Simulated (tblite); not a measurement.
**C2H8O2Si (SMILES [H][Si]([H])(OC)OC), step by step**

We compute a single-point energy (GFN1-xTB), then the energy (GFN1-xTB), then a single-point energy (GFN1-xTB) of C2H8O2Si. The setting varied is the electronic temperature. The job is set up through a Python script.

Program for the calculation: tblite 0.8.0.

9 further runs of the same task are left out: 9 set aside as unsound or not needed.

## Step 1: The structure to begin with

C2H8O2Si: 13 atoms, total charge 0, spin state singlet. As SMILES, `[H][Si]([H])(OC)OC`. The coordinates come from a GFN2-xTB relaxation. This is one conformer, not always the lowest.

Bond lengths: Si1–O2 1.611 Å, O2–C3 1.389 Å, Si1–O7 1.611 Å, O7–C8 1.389 Å, C3–H4 1.093 Å, C3–H5 1.090 Å, C3–H6 1.093 Å, C8–H9 1.093 Å, C8–H10 1.090 Å, C8–H11 1.093 Å, Si1–H12 1.468 Å, Si1–H13 1.469 Å. Some angles: Si1–O2–C3 126.1°, O2–Si1–O7 99.2°, Si1–O7–C8 126.1°, O2–Si1–H12 112.2°, O2–Si1–H13 112.3°, O7–Si1–H12 112.1°, O7–Si1–H13 112.2°, O2–C3–H4 111.1°, O2–C3–H5 108.2°, O2–C3–H6 110.9°.

## Step 2: The energy at GFN1-xTB (electronic temperature 50 K) (run 1)

script.py reads:

```python
"""GFN1-xTB single point"""
import json
import numpy as np
from tblite.interface import Calculator

symbols = ["Si", "O", "C", "H", "H", "H", "O", "C", "H", "H", "H", "H", "H"]
numbers = np.array([14, 8, 6, 1, 1, 1, 8, 6, 1, 1, 1, 1, 1])
positions = np.array([  # bohr
    [-0.670191, 0.045524, -0.476589],
    [-0.405516, 0.007313, 2.556270],
    [-2.382982, 0.023244, 4.282233],
    [-3.590366, 1.676754, 4.012871],
    [-1.579528, 0.071810, 6.178138],
    [-3.549416, -1.669611, 4.080712],
    [2.281353, -0.033032, -1.221576],
    [3.260269, -0.070128, -3.657036],
    [2.654423, -1.766308, -4.669513],
    [5.316499, -0.057807, -3.523621],
    [2.639003, 1.580472, -4.731704],
    [-1.918129, 2.349383, -1.389894],
    [-2.055417, -2.157614, -1.440255],
])

calc = Calculator("GFN1-xTB", numbers, positions, charge=0, uhf=0)
calc.set("temperature", 50 * 3.166811563e-6)  # kB T in hartree
wfn = calc.singlepoint()

print(f"Total energy: {wfn.get('energy') * 627.5095:.8f} kcal/mol")
eps = np.atleast_2d(wfn.get("orbital-energies")) * 27.211386
occ = np.atleast_2d(wfn.get("orbital-occupations"))
filled = occ.sum(axis=0) if eps.shape[0] == 1 else occ[0]
homo = np.nonzero(filled > 0.5)[0].max()
print("  MO   occupation   energy/eV")
for i in range(max(0, homo - 4), min(eps.shape[1], homo + 5)):
    print(f"{i + 1:4d} {filled[i]:10.4f} {eps[0, i]:12.4f}")
mu = wfn.get("dipole") * 2.541746
print(f"dipole: {np.linalg.norm(mu):.4f} D, components " + " ".join(f"{c:.4f}" for c in mu))
q = wfn.get("charges")
print("Charges:", " ".join(f"{s}{i + 1}={c:+.4f}" for i, (s, c) in enumerate(zip(symbols, q))))
out = {k: np.asarray(wfn.get(k)).tolist() for k in ("energy", "gradient", "charges", "dipole", "orbital-energies", "orbital-occupations")}
out.update(symbols=symbols, positions=(positions * 0.529177210903).tolist())
json.dump(out, open("results.json", "w"))
```

Run with:

```
$ python script.py
```

The program printed:

```text
------------------------------------------------------------
  cycle        total energy    energy error   density error
------------------------------------------------------------
      1     -19.70876653669  -1.9876859E+01   5.5737035E-01
      2     -19.93523775901  -2.2647122E-01   3.0751480E-01
      3     -19.93720528301  -1.9675240E-03   1.1852791E-01
      4     -19.93862393839  -1.4186554E-03   1.9187920E-02
      5     -19.93961004111  -9.8610271E-04   4.4587475E-03
      6     -19.93963596937  -2.5928263E-05   2.6365351E-03
      7     -19.93966324312  -2.7273747E-05   1.3797272E-04
      8     -19.93966330332  -6.0207949E-08   4.1003751E-05
      9     -19.93966330956  -6.2366929E-09   3.2060406E-06
------------------------------------------------------------

 total:                                   0.005 sec
Total energy: -12512.32815355 kcal/mol
  MO   occupation   energy/eV
  12     2.0000     -13.1270
  13     2.0000     -12.7734
  14     2.0000     -12.6048
  15     2.0000     -12.5462
  16     2.0000     -11.7928
  17     0.0000      -4.4667
  18     0.0000      -3.6719
  19     0.0000      -3.4607
  20     0.0000      -2.4704
dipole: 1.6841 D, components -1.3749 0.0015 -0.9726
Charges: Si1=+0.4538 O2=-0.3906 C3=+0.1805 H4=+0.0184 H5=+0.0220 H6=+0.0188 O7=-0.3907 C8=+0.1805 H9=+0.0187 H10=+0.0219 H11=+0.0184 H12=-0.0757 H13=-0.0761
```

Wall time 0.12 s (1 thread of Intel Xeon Platinum 8559C (Emerald Rapids), shared host).

## Step 3: The energy at GFN1-xTB (run 2)

run.py reads:

```python
import json
import numpy as np
from tblite.interface import Calculator

symbols = ["Si", "O", "C", "H", "H", "H", "O", "C", "H", "H", "H", "H", "H"]
numbers = np.array([14, 8, 6, 1, 1, 1, 8, 6, 1, 1, 1, 1, 1])
positions = np.array([  # bohr
    [-0.670191, 0.045524, -0.476589],
    [-0.405516, 0.007313, 2.556270],
    [-2.382982, 0.023244, 4.282233],
    [-3.590366, 1.676754, 4.012871],
    [-1.579528, 0.071810, 6.178138],
    [-3.549416, -1.669611, 4.080712],
    [2.281353, -0.033032, -1.221576],
    [3.260269, -0.070128, -3.657036],
    [2.654423, -1.766308, -4.669513],
    [5.316499, -0.057807, -3.523621],
    [2.639003, 1.580472, -4.731704],
    [-1.918129, 2.349383, -1.389894],
    [-2.055417, -2.157614, -1.440255],
])

calc = Calculator("GFN1-xTB", numbers, positions, charge=0, uhf=0)
calc.set("temperature", 300 * 3.166811563e-6)  # kB T in hartree
sp = calc.singlepoint()

print(f"total energy: {sp.get('energy') * 2625.4996:.8f} kJ/mol")
eps = np.atleast_2d(sp.get("orbital-energies")) * 27.211386
occ = np.atleast_2d(sp.get("orbital-occupations"))
filled = occ.sum(axis=0) if eps.shape[0] == 1 else occ[0]
homo = np.nonzero(filled > 0.5)[0].max()
print("  MO   occupation   energy/eV")
for i in range(max(0, homo - 4), min(eps.shape[1], homo + 5)):
    print(f"{i + 1:4d} {filled[i]:10.4f} {eps[0, i]:12.4f}")
mu = sp.get("dipole") * 2.541746
print(f"|mu|: {np.linalg.norm(mu):.4f} D, components " + " ".join(f"{c:.4f}" for c in mu))
q = sp.get("charges")
print("Charges:", " ".join(f"{s}{i + 1}={c:+.4f}" for i, (s, c) in enumerate(zip(symbols, q))))
out = {k: np.asarray(sp.get(k)).tolist() for k in ("energy", "gradient", "charges", "dipole", "orbital-energies", "orbital-occupations")}
out.update(symbols=symbols, positions=(positions * 0.529177210903).tolist())
json.dump(out, open("results.json", "w"))
```

Run with:

```
$ python run.py
```

The program printed:

```text
------------------------------------------------------------
  cycle        total energy    energy error   density error
------------------------------------------------------------
      1     -19.70876653669  -1.9876859E+01   5.5737035E-01
      2     -19.93523775901  -2.2647122E-01   3.0751480E-01
      3     -19.93720528301  -1.9675240E-03   1.1852791E-01
      4     -19.93862393839  -1.4186554E-03   1.9187920E-02
      5     -19.93961004111  -9.8610271E-04   4.4587475E-03
      6     -19.93963596937  -2.5928263E-05   2.6365351E-03
      7     -19.93966324312  -2.7273747E-05   1.3797272E-04
      8     -19.93966330332  -6.0207949E-08   4.1003751E-05
      9     -19.93966330956  -6.2366929E-09   3.2060406E-06
------------------------------------------------------------

 total:                                   0.005 sec
total energy: -52351.57804338 kJ/mol
  MO   occupation   energy/eV
  12     2.0000     -13.1270
  13     2.0000     -12.7734
  14     2.0000     -12.6048
  15     2.0000     -12.5462
  16     2.0000     -11.7928
  17     0.0000      -4.4667
  18     0.0000      -3.6719
  19     0.0000      -3.4607
  20     0.0000      -2.4704
|mu|: 1.6841 D, components -1.3749 0.0015 -0.9726
Charges: Si1=+0.4538 O2=-0.3906 C3=+0.1805 H4=+0.0184 H5=+0.0220 H6=+0.0188 O7=-0.3907 C8=+0.1805 H9=+0.0187 H10=+0.0219 H11=+0.0184 H12=-0.0757 H13=-0.0761
```

Run time: 0.1 s. Hardware: 1 thread of Intel Xeon Platinum 8559C (Emerald Rapids), shared host.

## Step 4: The energy at GFN1-xTB (electronic temperature 1000 K) (run 3)

xtb_job.py reads:

```python
import json
import numpy as np
from tblite.interface import Calculator

symbols = ["Si", "O", "C", "H", "H", "H", "O", "C", "H", "H", "H", "H", "H"]
numbers = np.array([14, 8, 6, 1, 1, 1, 8, 6, 1, 1, 1, 1, 1])
positions = np.array([  # bohr
    [-0.670191, 0.045524, -0.476589],
    [-0.405516, 0.007313, 2.556270],
    [-2.382982, 0.023244, 4.282233],
    [-3.590366, 1.676754, 4.012871],
    [-1.579528, 0.071810, 6.178138],
    [-3.549416, -1.669611, 4.080712],
    [2.281353, -0.033032, -1.221576],
    [3.260269, -0.070128, -3.657036],
    [2.654423, -1.766308, -4.669513],
    [5.316499, -0.057807, -3.523621],
    [2.639003, 1.580472, -4.731704],
    [-1.918129, 2.349383, -1.389894],
    [-2.055417, -2.157614, -1.440255],
])

tb = Calculator("GFN1-xTB", numbers, positions, charge=0, uhf=0)
tb.set("temperature", 1000 * 3.166811563e-6)  # kB T in hartree
wfn = tb.singlepoint()

print(f"total energy: {wfn.get('energy') * 27.211386:.8f} eV")
eps = np.atleast_2d(wfn.get("orbital-energies")) * 27.211386
occ = np.atleast_2d(wfn.get("orbital-occupations"))
filled = occ.sum(axis=0) if eps.shape[0] == 1 else occ[0]
homo = np.nonzero(filled > 0.5)[0].max()
print(f"HOMO {eps[0, homo]:.4f} eV")
if homo + 1 < eps.shape[1]:
    print(f"LUMO {eps[0, homo + 1]:.4f} eV, gap {eps[0, homo + 1] - eps[0, homo]:.4f} eV")
mu = wfn.get("dipole") * 2.541746
print(f"Dipole moment: {np.linalg.norm(mu):.4f} D, components " + " ".join(f"{c:.4f}" for c in mu))
q = wfn.get("charges")
print("Charges:", " ".join(f"{s}{i + 1}={c:+.4f}" for i, (s, c) in enumerate(zip(symbols, q))))
out = {k: np.asarray(wfn.get(k)).tolist() for k in ("energy", "gradient", "charges", "dipole", "orbital-energies", "orbital-occupations")}
out.update(symbols=symbols, positions=(positions * 0.529177210903).tolist())
json.dump(out, open("results.json", "w"))
```

Run with:

```
$ python xtb_job.py
```

The program printed:

```text
------------------------------------------------------------
  cycle        total energy    energy error   density error
------------------------------------------------------------
      1     -19.70876653669  -1.9876859E+01   5.5737035E-01
      2     -19.93523775901  -2.2647122E-01   3.0751480E-01
      3     -19.93720528301  -1.9675240E-03   1.1852791E-01
      4     -19.93862393839  -1.4186554E-03   1.9187920E-02
      5     -19.93961004111  -9.8610271E-04   4.4587475E-03
      6     -19.93963596937  -2.5928263E-05   2.6365351E-03
      7     -19.93966324312  -2.7273747E-05   1.3797272E-04
      8     -19.93966330332  -6.0207949E-08   4.1003751E-05
      9     -19.93966330956  -6.2366929E-09   3.2060406E-06
------------------------------------------------------------

 total:                                   0.005 sec
total energy: -542.58587503 eV
HOMO -11.7928 eV
LUMO -4.4667 eV, gap 7.3261 eV
Dipole moment: 1.6841 D, components -1.3749 0.0015 -0.9726
Charges: Si1=+0.4538 O2=-0.3906 C3=+0.1805 H4=+0.0184 H5=+0.0220 H6=+0.0188 O7=-0.3907 C8=+0.1805 H9=+0.0187 H10=+0.0219 H11=+0.0184 H12=-0.0757 H13=-0.0761
```

Wall time 0.1 s (1 thread of Intel Xeon Platinum 8559C (Emerald Rapids), shared host).

## Step 5: What came out

| quantity | value |
| --- | --- |
| run 1, GFN1-xTB: total energy | -19.93966 Eh |
| run 1, GFN1-xTB: dipole moment | 1.68 D |
| run 1, GFN1-xTB: HOMO energy | -11.79 eV |
| run 1, GFN1-xTB: LUMO energy | -4.47 eV |
| run 1, GFN1-xTB: HOMO–LUMO gap | 7.33 eV |
| run 1, GFN1-xTB: largest force on an atom | 1.127 eV/Å |

**Reading.** The largest force (run 1, GFN1-xTB) is 1.13 eV/Å: the shape isn't a stationary point for this species at this level. The largest force (run 3, GFN1-xTB) is 1.13 eV/Å: the shape isn't a stationary point for this species at this level. The largest force (run 2, GFN1-xTB) is 1.13 eV/Å: the shape isn't a stationary point for this species at this level.
